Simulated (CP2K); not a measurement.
# GFN1-xTB run of CH5AlO2 (SMILES C[Al](O)O), part 2 of 2

CP2K 2026.2. The steps go on from the part before.

## (3) The doublet cation at the same level

Input file calc.inp:

```
&FORCE_EVAL
  METHOD QUICKSTEP
  &DFT
    CHARGE 1
    MULTIPLICITY 2
    UNRESTRICTED_KOHN_SHAM T
    &QS
      METHOD XTB
      EPS_DEFAULT 1.0E-10
      &XTB
        GFN_TYPE 1
        CHECK_ATOMIC_CHARGES F
      &END XTB
    &END QS
    &POISSON
      PERIODIC NONE
      POISSON_SOLVER ANALYTIC
    &END POISSON
    # self-consistent field
    &SCF
      SCF_GUESS ATOMIC
      EPS_SCF 1.0E-07
      MAX_SCF 40
      &OT ON
        MINIMIZER CG
        PRECONDITIONER FULL_SINGLE_INVERSE
      &END OT
      &OUTER_SCF
        EPS_SCF 1.0E-07
        MAX_SCF 10
      &END OUTER_SCF
    &END SCF
    # extra output
    &PRINT
      &MOMENTS
        PERIODIC F
        REFERENCE COM
        MAX_MOMENT 1
      &END MOMENTS
      &MO_CUBES
        NLUMO 3
        NHOMO -1
        WRITE_CUBE F
      &END MO_CUBES
      &HIRSHFELD OFF
      &END HIRSHFELD
    &END PRINT
  &END DFT
  &SUBSYS
    # vacuum box
    &CELL
      ABC [angstrom] 12 14.3 14.4
      PERIODIC NONE
    &END CELL
    &COORD
      C      5.942795     8.539225     5.979830
      Al     5.966615     7.126495     7.299550
      O      6.925645     5.756535     7.007200
      O      5.034165     7.297855     8.708060
      H      5.740935     8.141755     4.981620
      H      5.187255     9.292915     6.210180
      H      6.913745     9.040605     5.929220
      H      7.016235     5.007085     7.591240
      H      4.983765     6.662155     9.418380
    &END COORD
  &END SUBSYS
&END FORCE_EVAL

&GLOBAL
  PROJECT_NAME calc
  RUN_TYPE ENERGY
  PRINT_LEVEL MEDIUM
&END GLOBAL
```

Command:

```
OMP_NUM_THREADS=1 cp2k.psmp -i calc.inp -o calc.out
```

Standard output:

```text
CP2K| version string:                                       CP2K version 2026.2
 CP2K| Input file name                                                  calc.inp

 GLOBAL| Basis set file name                                           BASIS_SET
 GLOBAL| Potential file name                                           POTENTIAL
 GLOBAL| Coordinate file name                                      __STD_INPUT__
 GLOBAL| Method name                                                        CP2K
 GLOBAL| Project name                                                       calc
 GLOBAL| Run type                                                         ENERGY
 GLOBAL| FFT library                                                       FFTW3
 GLOBAL| Diagonalization library                                       ScaLAPACK
 GLOBAL| Global print level                                               MEDIUM
 GLOBAL| Total number of message passing processes                             1
 GLOBAL| Number of threads for this process                                    1
 GLOBAL| CPU model name                     Intel(R) Xeon(R) Processor @ 2.70GHz

 CELL| Volume [angstrom^3]:                                          2471.040000
 CELL| Vector a [angstrom]:      12.000     0.000     0.000   |a| =    12.000000
 CELL| Vector b [angstrom]:       0.000    14.300     0.000   |b| =    14.300000
 CELL| Vector c [angstrom]:       0.000     0.000    14.400   |c| =    14.400000
 CELL| Angle (b,c), alpha [degree]:                                    90.000000
 CELL| Angle (a,c), beta  [degree]:                                    90.000000
 CELL| Angle (a,b), gamma [degree]:                                    90.000000
 CELL| Numerically orthorhombic:                                             YES
 CELL| Periodicity                                                          NONE

 GENERATE|  Preliminary Number of Bonds generated:                             0
 GENERATE|  Achieved consistency in connectivity generation.

 xTB| Parameter file                                             xTB1_parameters
 xTB| Basis expansion STO-NG                                                   6
 xTB| Basis expansion STO-NG for Hydrogen                                      4
 xTB| Repulsive pair potential accuracy                               0.1000E-09
 xTB| Repulsive enhancement factor                                      0.000000
 xTB| Halogen interaction potential                                            T
 xTB| Halogen interaction potential cutoff radius                         20.000
 xTB| Nonbonded interactions                                                   F
 xTB| vdW potential type:                                              DFTD3(BJ)
 xTB| D3 Dispersion: Parameter                                         dftd3.dat
 xTB| Huckel constants ks kp kd                        1.850     2.250     2.000
 xTB| Huckel constants ksp k2sh                                  2.080     2.850
 xTB| Mataga-Nishimoto exponent                                            2.000
 xTB| Repulsion potential exponent                                         1.500
 xTB| Coordination number scaling kcn(s) kcn(p) kc     0.006    -0.003    -0.005
 xTB| Electronegativity scaling                                           -0.007
 xTB| Halogen potential scaling kxr kx2                          1.300     0.440
 xTB| SCC mixer:                                                       AUTO
 xTB| tblite accuracy:                                                 1.000E+00
 xTB| tblite SCC mixer damping:                                            0.400
 xTB| tblite SCC mixer iterations:                                           250
 xTB| tblite SCC mixer memory:                                               250
 xTB| tblite SCC mixer solver:                                         GVD
 xTB| tblite SCC mixer omega0:                                         1.000E-02
 xTB| tblite SCC mixer min weight:                                     1.000E+00
 xTB| tblite SCC mixer max weight:                                     1.000E+05
 xTB| tblite SCC mixer weight factor:                                  1.000E-02

 vdW POTENTIAL|                                                   Pair Potential
 vdW POTENTIAL|          DFT-D3 (Version 3.1)
 vdW POTENTIAL|          Potential Form: S. Grimme et al, JCP 132: 154104 (2010)
 vdW POTENTIAL|          BJ Damping: S. Grimme et al, JCC 32: 1456 (2011)
 vdW POTENTIAL|          Cutoff Radius [Bohr]:                             15.00
 vdW POTENTIAL|          s6 Scaling Factor:                               1.0000
 vdW POTENTIAL|          a1 Damping Factor:                               0.6300
 vdW POTENTIAL|          s8 Scaling Factor:                               2.4000
 vdW POTENTIAL|          a2 Damping Factor:                               5.0000
 vdW POTENTIAL|          Cutoff for CN calculation:                   0.1000E-05

 ATOMIC KIND INFORMATION

  1. Atomic kind: C                                     Number of atoms:       1

     Orbital Basis Set                                             Carbon_STO-6G

       Number of orbital shell sets:                                           2
       Number of orbital shells:                                               2
       Number of primitive Cartesian functions:                               12
       Number of Cartesian basis functions:                                    4
       Number of spherical basis functions:                                    4
       Norm type:                                                              2

[... 114 lines left out ...]
 Spin 2

 Number of electrons:                                                         11
 Number of occupied orbitals:                                                 11
 Number of molecular orbitals:                                                11

 Number of orbital functions:                                                 31
 Number of independent orbital functions:                                     31

 SCF WAVEFUNCTION OPTIMIZATION

  ----------------------------------- OT ---------------------------------------
  Minimizer      : CG                  : conjugate gradient
  Preconditioner : FULL_SINGLE_INVERSE : inversion of
                                         H + eS - 2*(Sc)(c^T*H*c+const)(Sc)^T
  Precond_solver : DEFAULT
  Line search    : 2PNT                : 2 energies, one gradient
  stepsize       :    0.08000000                  energy_gap     :    0.08000000
  eps_taylor     :   0.10000E-15                  max_taylor     :             4
  ----------------------------------- OT ---------------------------------------

  Step     Update method      Time    Convergence         Total energy    Change
  ------------------------------------------------------------------------------
     1 OT CG       0.80E-01    0.0     0.09332163       -14.7134611845 -1.47E+01
     - OT LS       0.88E-01    0.0                      -14.9848392227
     2 OT CG       0.88E-01    0.0     0.03229088       -14.9855772528 -2.72E-01
[... 69 lines of this table left out ...]
    37 OT CG       0.18E+00    0.0     0.00000007       -15.0378480535 -9.95E-13

  *** SCF run converged in    37 steps ***

  Core Hamiltonian energy:                                    -15.33831996023846
  Repulsive potential energy:                                   0.11797141798649
  Electronic energy:                                            0.16585166952627
  DFTB3 3rd order energy:                                       0.01863661512184
  Dispersion energy:                                           -0.00198779585241
  Correction for halogen bonding:                               0.00000000000000

  Total energy:                                               -15.03784805345627

  outer SCF iter =    1 RMS gradient =   0.73E-07 energy =        -15.0378480535
  outer SCF loop converged in   1 iterations or   73 steps

 MULLIKEN POPULATION ANALYSIS

 # Atom  Element  Kind  Atomic population (alpha,beta)   Net charge  Spin moment
      1   C          1           2.278283     1.670203     0.051514     0.608080
      2   Al         2           1.201341     1.024258     0.774401     0.177083
      3   O          3           3.309433     3.237846    -0.547279     0.071587
[... 5 lines of this table left out ...]
      9   H          4           0.294314     0.281202     0.424483     0.013112
 # Total charge and spin        12.000000    11.000000     1.000000

 TB_DIPOLE| Dipole type                                             non-periodic
 TB_DIPOLE| Ref. Point [Bohr]      11.27894927      13.47515145      13.78473602
 TB_DIPOLE| Moment [a.u.]           0.00013108       0.63920942      -0.59289779
 TB_DIPOLE| Moment [Debye]          0.00033318       1.62470813      -1.50699571
 TB_DIPOLE| Derivative [a.u.]       0.00000000       0.00000000       0.00000000

 -------------------------------------------------------------------------------
 ----                             MULTIGRID INFO                            ----
 -------------------------------------------------------------------------------
 total grid count     :          3422              cutoff [a.u.]            1.00

 PW_GRID| Information for grid number                                          2
 PW_GRID| Cutoff [a.u.]                                                      1.0
 PW_GRID| spherical cutoff:                                                   NO
 PW_GRID|   Bounds   1             -6       5                Points:          12
 PW_GRID|   Bounds   2             -7       7                Points:          15
 PW_GRID|   Bounds   3             -7       7                Points:          15
 PW_GRID| Volume element (a.u.^3)   6.176         Volume (a.u.^3)     16675.4047
 PW_GRID| Grid span                                                    FULLSPACE

 POISSON| Solver                                                        ANALYTIC
 POISSON| Periodicity                                                       NONE

  Eigenvalues of the occupied subspace spin            1
 ---------------------------------------------
      -0.96348035     -0.94838762     -0.87082603     -0.79982986
      -0.79394266     -0.76375908     -0.76020195     -0.74894138
      -0.72579937     -0.71067888     -0.69561153     -0.69470078
 Fermi Energy [eV] :  -18.903769

  Eigenvalues of the occupied subspace spin            2
 ---------------------------------------------
      -0.96348035     -0.94838762     -0.87082603     -0.79982986
      -0.79394266     -0.76375908     -0.76020195     -0.74894138
      -0.72579937     -0.71067888     -0.69561153
 Fermi Energy [eV] :  -18.928552

 ENERGY| Total FORCE_EVAL ( QS ) energy [hartree]            -15.037848053456274

 MEMORY| Estimated peak process memory [MiB]                                 203

 -------------------------------------------------------------------------------
 ----                             MULTIGRID INFO                            ----
 -------------------------------------------------------------------------------
 total grid count     :          9996              cutoff [a.u.]            1.00

 -------------------------------------------------------------------------------
 -                                                                             -
 -                                T I M I N G                                  -
 -                                                                             -
 -------------------------------------------------------------------------------
 SUBROUTINE                       CALLS  ASD         SELF TIME        TOTAL TIME
                                MAXIMUM       AVERAGE  MAXIMUM  AVERAGE  MAXIMUM
 CP2K                                 1  1.0    0.006    0.006    1.035    1.035
 qs_energies                          1  2.0    0.000    0.000    0.941    0.941
 scf_env_do_scf                       1  3.0    0.000    0.000    0.925    0.925
 scf_env_do_scf_inner_loop           73  4.0    0.007    0.007    0.901    0.901
 qs_scf_new_mos                      73  5.0    0.001    0.001    0.836    0.836
 qs_scf_loop_do_ot                   73  6.0    0.001    0.001    0.835    0.835
 ot_scf_mini                         73  7.0    0.002    0.002    0.782    0.782
 dbcsr_multiply_generic            2144  9.8    0.042    0.042    0.666    0.666
 make_m2s                          4288 10.8    0.021    0.021    0.331    0.331
 ot_mini                             73  8.0    0.001    0.001    0.329    0.329
 qs_ot_get_p                        148  8.0    0.001    0.001    0.317    0.317
 qs_ot_get_derivative                74  9.0    0.000    0.000    0.294    0.294
 qs_ot_get_derivative_diag           72 10.0    0.001    0.001    0.225    0.225
 make_images                       4288 11.8    0.044    0.044    0.212    0.212
 qs_ot_p2m_diag                     146  9.0    0.004    0.004    0.198    0.198
 -------------------------------------------------------------------------------

 -------------------------------------------------------------------------------
```

Wall time 2.1 s (1 thread of Intel Xeon at 2.70GHz, shared host); peak memory 0.2 GiB.

## (4) Summary of results

The summary covers parts 1 to 2.

At GFN1-xTB:

| quantity | value |
| --- | --- |
| singlet CH5AlO2: total energy | -15.60571 Eh |
| singlet CH5AlO2: dipole moment (from atomic charges alone) | 0.76 D |
| singlet CH5AlO2: HOMO energy | -12.03 eV |
| singlet CH5AlO2: LUMO energy | -6.02 eV |
| singlet CH5AlO2: HOMO–LUMO gap | 6.02 eV |
| singlet CH5AlO2: dispersion energy | -5.22 kJ/mol |
| doublet cation: total energy | -15.03785 Eh |
| doublet cation: HOMO energy (highest over α and β) | -18.90 eV |
| doublet cation: dispersion energy | -5.22 kJ/mol |
| vertical ionisation energy (to the doublet cation) | 15.452 eV |

What this shows: Removing an electron at fixed nuclei costs 15.45 eV (356 kcal/mol). xTB total energies overstate such differences by several eV unless an empirical shift is taken off; none is applied here. The dipole (singlet CH5AlO2) comes from point charges on the atoms alone, without atomic dipoles, so it is partial.
